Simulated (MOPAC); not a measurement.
# CH4BNO2 (SMILES NB1OCO1) at MNDO

Aim: the vertical ionisation energy of CH4BNO2 at MNDO, from 2 runs. 

The results are computed with MOPAC 23.2.5.

2 further runs of the same task are left out: 2 set aside as unsound or not needed.

## Step 1: The system as given

CH4BNO2: 9 atoms, total charge 0, spin state singlet. SMILES: `NB1OCO1`. Geometry: optimised at MNDO.

Bond lengths: N1–B2 1.381 Å, B2–O3 1.414 Å, O3–C4 1.436 Å, B2–O5 1.414 Å, C4–O5 1.436 Å, N1–H6 0.993 Å, N1–H7 0.993 Å, C4–H8 1.117 Å, C4–H9 1.117 Å. Some angles: N1–B2–O3 133.0°, N1–B2–O5 133.0°, O3–B2–O5 93.9°, B2–O3–C4 87.0°, O3–C4–O5 92.0°, B2–O5–C4 87.0°, B2–N1–H6 122.3°, B2–N1–H7 122.3°, O3–C4–H8 113.7°, O3–C4–H9 113.7°.

## Step 2: The harmonic vibrations at MNDO

job.mop

```
MNDO THERMO FORCE SINGLET AUX(PRECISION=6) T=10M THREADS=1
MNDO frequencies
NB1OCO1
N     -0.042937 +1     1.213715 +1    -1.345975 +1
B      0.000879 +1     0.288501 +1    -0.322063 +1
O      0.426310 +1    -1.058392 +1    -0.255697 +1
C      0.051749 +1    -1.030611 +1     1.130619 +1
O     -0.374070 +1     0.338145 +1     1.040460 +1
H     -0.367122 +1     2.142033 +1    -1.208235 +1
H      0.282810 +1     1.007799 +1    -2.261031 +1
H     -0.771046 +1    -1.741207 +1     1.388139 +1
H      0.907852 +1    -1.189696 +1     1.830670 +1
```

The run is started by

```console
$ mopac job.mop
```

job.out:

```text
MOPAC v23.2.5
MNDO CALCULATION RESULTS

 *  MNDO       - The MNDO Hamiltonian to be used
 *  SINGLET    - SPIN STATE DEFINED AS A SINGLET
 *  FORCE      - FORCE CALCULATION SPECIFIED
 *  THREADS=1  - MULTI-THREADING NOT USED
 *  AUX        - OUTPUT AUXILIARY INFORMATION
 *  THERMO     - THERMODYNAMIC QUANTITIES TO BE CALCULATED
MNDO THERMO FORCE SINGLET AUX(PRECISION=6) T=10M THREADS=1
 MNDO frequencies
 NB1OCO1
   ATOM   CHEMICAL          X               Y               Z
  NUMBER   SYMBOL      (ANGSTROMS)     (ANGSTROMS)     (ANGSTROMS)

     1       N         -0.04293700  *   1.21371500  *  -1.34597500  *
     2       B          0.00087900  *   0.28850100  *  -0.32206300  *
     3       O          0.42631000  *  -1.05839200  *  -0.25569700  *
[... 5 lines of this table left out ...]
     9       H          0.90785200  *  -1.18969600  *   1.83067000  *

          CARTESIAN COORDINATES

    NO.       ATOM           X           Y           Z

     1         N         -0.0429      1.2137     -1.3460
     2         B          0.0009      0.2885     -0.3221
     3         O          0.4263     -1.0584     -0.2557
[... 5 lines of this table left out ...]
     9         H          0.9079     -1.1897      1.8307

           Empirical Formula: C H4 N O2 B  =     9 atoms

      MOLECULAR POINT GROUP   :   C2v

 SINGLET STATE CALCULATION

      RHF CALCULATION, NO. OF DOUBLY OCCUPIED LEVELS = 14

          HEAT OF FORMATION =    -130.044599 KCALS/MOLE

          CARTESIAN COORDINATE DERIVATIVES

   NUMBER  ATOM         X            Y            Z

     1       N     -0.004033     0.005421     0.027021
     2       B     -0.001448    -0.003148    -0.014684
     3       O      0.004891    -0.000981     0.001047
[... 5 lines of this table left out ...]
     9       H      0.001175     0.000313    -0.003162

 DIPOLE           X         Y         Z       TOTAL
 POINT-CHG.    -0.640    -0.000     0.028     0.641
 HYBRID        -0.469    -0.000     0.041     0.470
 SUM           -1.109    -0.000     0.069     1.111

          GRADIENT NORM =   0.03633

          MOLECULAR WEIGHT =   72.86

          ROTATIONAL CONSTANTS IN CM(-1)

          A =    0.45244250   B =    0.15719588   C =    0.11942840

           PRINCIPAL MOMENTS OF INERTIA IN UNITS OF 10**(-40)*GRAM-CM**2

          A =       61.8703   B =      178.0756   C =      234.3894

          ORIENTATION OF MOLECULE IN FORCE CALCULATION

    NO.       ATOM         X         Y         Z

     1          N      -1.8821   -0.0000    0.0045
     2          B      -0.5014   -0.0000    0.0045
     3          O       0.4638    1.0333    0.0045
[... 5 lines of this table left out ...]
     9          H       2.1143   -0.0051    0.8988

    FIRST DERIVATIVES WILL BE USED IN THE CALCULATION OF SECOND DERIVATIVES

          ESTIMATED TIME TO COMPLETE CALCULATION =        0.21 SECONDS

    FOR POINT-GROUP C2v  THERE ARE   4 UNIQUE SYMMETRY FUNCTIONS.

 STEP:   1 TIME =     0.00 SECS, INTEGRAL =      0.00 TIME LEFT:    599.99
 STEP:   2 TIME =     0.00 SECS, INTEGRAL =      0.00 TIME LEFT:    599.99
 STEP:   3 TIME =     0.00 SECS, INTEGRAL =      0.01 TIME LEFT:    599.99
 STEP:   4 TIME =     0.01 SECS, INTEGRAL =      0.02 TIME LEFT:    599.98
 STEP:   5 TIME =     0.00 SECS, INTEGRAL =      0.02 TIME LEFT:    599.98
 STEP:   6 TIME =     0.00 SECS, INTEGRAL =      0.02 TIME LEFT:    599.97
 STEP:   7 TIME =     0.00 SECS, INTEGRAL =      0.03 TIME LEFT:    599.97
 STEP:   8 TIME =     0.00 SECS, INTEGRAL =      0.03 TIME LEFT:    599.96
 STEP:   9 TIME =     0.00 SECS, INTEGRAL =      0.04 TIME LEFT:    599.96
 STEP:  10 TIME =     0.00 SECS, INTEGRAL =      0.04 TIME LEFT:    599.96
 STEP:  11 TIME =     0.00 SECS, INTEGRAL =      0.04 TIME LEFT:    599.95
 STEP:  12 TIME =     0.00 SECS, INTEGRAL =      0.05 TIME LEFT:    599.95
 STEP:  13                       INTEGRAL =      0.05 TIME LEFT:    599.95
 STEP:  14                       INTEGRAL =      0.05 TIME LEFT:    599.95
 STEP:  15                       INTEGRAL =      0.05 TIME LEFT:    599.95
 STEP:  16 TIME =     0.00 SECS, INTEGRAL =      0.05 TIME LEFT:    599.95
 STEP:  17 TIME =     0.00 SECS, INTEGRAL =      0.05 TIME LEFT:    599.94
 STEP:  18 TIME =     0.00 SECS, INTEGRAL =      0.06 TIME LEFT:    599.94
 STEP:  19                       INTEGRAL =      0.06 TIME LEFT:    599.94
 STEP:  20                       INTEGRAL =      0.06 TIME LEFT:    599.94
 STEP:  21                       INTEGRAL =      0.06 TIME LEFT:    599.94
 STEP:  22 TIME =     0.00 SECS, INTEGRAL =      0.06 TIME LEFT:    599.93
 STEP:  23 TIME =     0.00 SECS, INTEGRAL =      0.07 TIME LEFT:    599.93
 STEP:  24 TIME =     0.00 SECS, INTEGRAL =      0.07 TIME LEFT:    599.93
 STEP:  25                       INTEGRAL =      0.07 TIME LEFT:    599.93
 STEP:  26                       INTEGRAL =      0.07 TIME LEFT:    599.93
 STEP:  27                       INTEGRAL =      0.07 TIME LEFT:    599.93

(To convert to Hartree/Bohr^2, multiply by (10^(-21) x N x a0^2)/(4.184 x 627.51) =  0.0642)

           FORCE MATRIX IN MILLIDYNES/ANGSTROM

                  N  1       B  2       O  3       C  4       O  5       H  6
 ------------------------------------------------------------------------------
     N    1  18.177133
     B    2   7.264652  18.799243
     O    3   0.910400   6.309344  12.779598
     C    4   0.228619   2.996820   6.094307  17.865041
[... 4 lines of this table left out ...]
     H    9   0.021825   0.113106   0.777871   5.005590   0.777804   0.004798

[... 6 lines left out ...]
          HEAT OF FORMATION =    -130.044599 KCALS/MOLE
[... 5 lines left out ...]
         DOES NOT INCLUDE THE  1 IMAGINARY FREQUENCIES
[... 33 lines left out ...]
           MASS-WEIGHTED COORDINATE ANALYSIS (NORMAL COORDINATES)
[... 35 lines left out ...]
 TRANSITION DIPOLE   1.6521         O 3 -- C 4         +12.9% (-99.9%)      0.0%
[... 7 lines left out ...]
 TRANSITION DIPOLE   1.1007         O 3 -- C 4         +20.9% (229.9%)      0.0%
[... 7 lines left out ...]
 TRANSITION DIPOLE   0.2396         N 1 -- H 7         +11.2% (139.0%)     89.1%
[... 7 lines left out ...]
 TRANSITION DIPOLE   0.0000         N 1 -- H 7         +45.3% ( 52.5%)      0.0%
[... 7 lines left out ...]
 TRANSITION DIPOLE   0.4800         B 2 -- O 5         +24.4% ( 80.9%)      0.0%
[... 7 lines left out ...]
 TRANSITION DIPOLE   0.1564         N 1 -- H 6         +11.4% ( 93.8%)     28.7%
[... 7 lines left out ...]
 TRANSITION DIPOLE   0.1122         N 1 -- H 7         +32.5% ( 90.1%)     10.1%
[... 7 lines left out ...]
 TRANSITION DIPOLE   0.0000         C 4 -- H 9         +49.5% ( 73.1%)      0.0%
[... 7 lines left out ...]
 TRANSITION DIPOLE   1.0913         O 3 -- C 4         +12.6% ( 60.2%)      0.7%
[... 7 lines left out ...]
 TRANSITION DIPOLE   0.7628         C 4 -- H 9         +30.6% ( 82.4%)     13.9%
[... 5 lines left out ...]
 VIBRATION         11    3B2         ATOM PAIR     ENERGY CONTRIBUTION    RADIAL
 FREQUENCY          1201.07         O 3 -- C 4         +21.7% ( 72.5%)     93.7%
 TRANSITION DIPOLE   0.2731         C 4 -- O 5         +21.7% ( 72.5%)     93.7%
 TRAVEL (Ang.)       0.1416         B 2 -- C 4         +10.1% ( 49.4%)      0.0%
 REDUCED MASS        2.8009         O 3 -- O 5         +10.0% ( 49.2%)      0.0%
 EFFECTIVE MASS     11.5885
 FORCE CONSTANT      2.3805

 VIBRATION         12    4B2         ATOM PAIR     ENERGY CONTRIBUTION    RADIAL
 FREQUENCY          1328.81         C 4 -- H 8         +15.7% ( 55.6%)      0.0%
 TRANSITION DIPOLE   0.4776         C 4 -- H 9         +15.6% ( 55.6%)      0.0%
 TRAVEL (Ang.)       0.2093         B 2 -- O 5         +15.2% ( 54.8%)     62.9%
 REDUCED MASS        1.1587         B 2 -- O 3         +15.2% ( 54.8%)     62.9%
 EFFECTIVE MASS      5.6980         N 1 -- B 2         +13.0% ( 50.6%)      0.0%
 FORCE CONSTANT      1.2055         B 2 -- C 4         +12.5% ( 49.7%)      0.0%

 VIBRATION         13    3A1         ATOM PAIR     ENERGY CONTRIBUTION    RADIAL
 FREQUENCY          1387.12         C 4 -- O 5         +20.6% ( 74.6%)     81.7%
 TRANSITION DIPOLE   2.1313         O 3 -- C 4         +20.6% ( 74.6%)     81.7%
 TRAVEL (Ang.)       0.1332         C 4 -- H 9         +11.9% ( 56.6%)     70.7%
 REDUCED MASS        2.7381         C 4 -- H 8         +11.9% ( 56.6%)     70.4%
 EFFECTIVE MASS     11.7129         B 2 -- C 4         +11.6% ( 55.9%)    100.0%
 FORCE CONSTANT      3.1041

 VIBRATION         14    4A1         ATOM PAIR     ENERGY CONTRIBUTION    RADIAL
 FREQUENCY          1499.68         C 4 -- H 8         +29.7% ( 66.8%)      3.9%
 TRANSITION DIPOLE   1.0977         C 4 -- H 9         +29.7% ( 66.8%)      4.0%
 TRAVEL (Ang.)       0.2471         C 4 -- O 5         +11.8% ( 42.1%)     56.1%
 REDUCED MASS        0.7363         O 3 -- C 4         +11.8% ( 42.1%)     56.1%
 EFFECTIVE MASS      3.5145         B 2 -- C 4         +10.4% ( 39.5%)    100.0%
 FORCE CONSTANT      0.9757

 VIBRATION         15    5B2         ATOM PAIR     ENERGY CONTRIBUTION    RADIAL
 FREQUENCY          1534.33         B 2 -- C 4         +15.0% ( 56.3%)      0.0%
 TRANSITION DIPOLE   1.6327         B 2 -- O 3         +14.2% ( 54.6%)     62.3%
 TRAVEL (Ang.)       0.1482         B 2 -- O 5         +14.2% ( 54.6%)     62.3%
 REDUCED MASS        2.0006         C 4 -- H 9         +11.2% ( 48.7%)      0.0%
 EFFECTIVE MASS      9.2735         C 4 -- H 8         +11.2% ( 48.7%)      0.0%
 FORCE CONSTANT      2.7749         O 3 -- C 4         +10.2% ( 46.4%)     42.2%
                            C 4 -- O 5         +10.2% ( 46.4%)     42.2%

 VIBRATION         16    5A1         ATOM PAIR     ENERGY CONTRIBUTION    RADIAL
 FREQUENCY          1737.12         N 1 -- H 7         +34.0% ( 56.7%)      1.2%
 TRANSITION DIPOLE   0.2382         N 1 -- H 6         +34.0% ( 56.7%)      1.2%
 TRAVEL (Ang.)       0.2935         B 2 -- C 4          +7.5% ( 26.7%)    100.0%
 REDUCED MASS        0.4507         B 2 -- O 5          +7.5% ( 26.7%)     78.0%
 EFFECTIVE MASS      2.2844
 FORCE CONSTANT      0.8013

 VIBRATION         17    6A1         ATOM PAIR     ENERGY CONTRIBUTION    RADIAL
 FREQUENCY          1859.58         N 1 -- B 2         +27.6% ( 87.8%)    100.0%
 TRANSITION DIPOLE   4.8313         B 2 -- C 4         +20.1% ( 74.9%)    100.0%
 TRAVEL (Ang.)       0.0838         B 2 -- O 3         +20.0% ( 74.9%)     66.8%
 REDUCED MASS        5.1695         B 2 -- O 5         +20.0% ( 74.9%)     66.8%
 EFFECTIVE MASS     11.3622
 FORCE CONSTANT     10.5324

 VIBRATION         18    5B1         ATOM PAIR     ENERGY CONTRIBUTION    RADIAL
 FREQUENCY          3227.76         C 4 -- H 8         +48.6% ( 72.2%)     97.9%
 TRANSITION DIPOLE   0.3686         C 4 -- H 9         +48.6% ( 72.2%)     97.8%
 TRAVEL (Ang.)       0.2030         B 2 -- C 4          +1.0% ( 10.1%)      0.0%
 REDUCED MASS        0.5069         C 4 -- O 5          +1.0% ( 10.1%)      0.0%
 EFFECTIVE MASS      1.4828
 FORCE CONSTANT      3.1117

 VIBRATION         19    7A1         ATOM PAIR     ENERGY CONTRIBUTION    RADIAL
 FREQUENCY          3279.37         C 4 -- H 8         +48.9% ( 69.6%)     96.2%
 TRANSITION DIPOLE   0.1767         C 4 -- H 9         +48.9% ( 69.6%)     96.3%
 TRAVEL (Ang.)       0.2063         B 2 -- C 4          +0.7% (  8.6%)    100.0%
 REDUCED MASS        0.4833         C 4 -- O 5          +0.7% (  8.4%)     45.3%
 EFFECTIVE MASS      1.2606
 FORCE CONSTANT      3.0622

 VIBRATION         20    6B2         ATOM PAIR     ENERGY CONTRIBUTION    RADIAL
 FREQUENCY          3665.17         N 1 -- H 6         +49.6% ( 71.9%)     97.7%
 TRANSITION DIPOLE   0.7748         N 1 -- H 7         +49.5% ( 71.9%)     97.7%
 TRAVEL (Ang.)       0.1866         N 1 -- B 2          +0.9% (  9.7%)      0.0%
 REDUCED MASS        0.5282
 EFFECTIVE MASS      1.5648
 FORCE CONSTANT      4.1802

 VIBRATION         21    8A1         ATOM PAIR     ENERGY CONTRIBUTION    RADIAL
 FREQUENCY          3666.10         N 1 -- H 7         +49.8% ( 69.9%)     96.6%
 TRANSITION DIPOLE   0.8660         N 1 -- H 6         +49.8% ( 69.9%)     96.6%
 TRAVEL (Ang.)       0.1945         N 1 -- B 2          +0.4% (  6.5%)    100.0%
 REDUCED MASS        0.4864
 EFFECTIVE MASS      1.2377
 FORCE CONSTANT      3.8513

      SYMMETRY NUMBER FOR POINT-GROUP C2v =  2

          SYSTEM IS A GROUND STATE

 NB1OCO1
 MNDO frequencies

          MOLECULE IS NOT LINEAR

          THERE ARE 21 GENUINE VIBRATIONS IN THIS SYSTEM
          THIS THERMODYNAMICS CALCULATION IS LIMITED TO
          MOLECULES WHICH HAVE NO INTERNAL ROTATIONS

                    CALCULATED THERMODYNAMIC PROPERTIES
                                          *
   TEMP. (K)   PARTITION FUNCTION   H.O.F.    ENTHALPY  HEAT CAPACITY ENTROPY
                                   KCAL/MOL   CAL/MOLE    CAL/K/MOL  CAL/K/MOL

 298.00  VIB.     0.8968D+01                  1439.5911    10.1017     9.1900
         ROT.     0.2866D+05                   888.2803     2.9808    23.3762
         INT.     0.2570D+06                  2327.8714    13.0825    32.5663
[... 127 lines of this table left out ...]
         TOT.                     -128.000    5853.1779    22.0306    77.2107

   *: NOTE: HEATS OF FORMATION ARE RELATIVE TO THE
            ELEMENTS IN THEIR STANDARD STATE AT 298K
              (=  Standard Enthalpy of Formation).

            Hvib:  Zero-point energy is not included.
                   frequencies of less than zero cm-1 are not included.
            Hrot = (3/2)RT
            Htra = (3/2)RT + pV = (5/2)RT

            Heat capacity is Cp, not Cv

           FORCE CONSTANT IN CARTESIAN COORDINATES (Millidynes/A)

    ATOM   CHEMICAL       X               Y               Z
   NUMBER   SYMBOL  FORCE CONSTANT  FORCE CONSTANT  FORCE CONSTANT

      1       N       13.757494       11.877403        0.031749
      2       B       16.719885        8.438529        1.626044
      3       O        7.127376       10.549754        1.093002
[... 5 lines of this table left out ...]
      9       H        2.720081        0.835979        4.084878

 *                    *
 * JOB ENDED NORMALLY *
 *                    *

 TOTAL JOB TIME:             0.08 SECONDS

 == MOPAC DONE ==
```

Run time: 0.1 s. Hardware: 1 thread of Arm Neoverse N1, shared host.

[end of part 1 of 2]
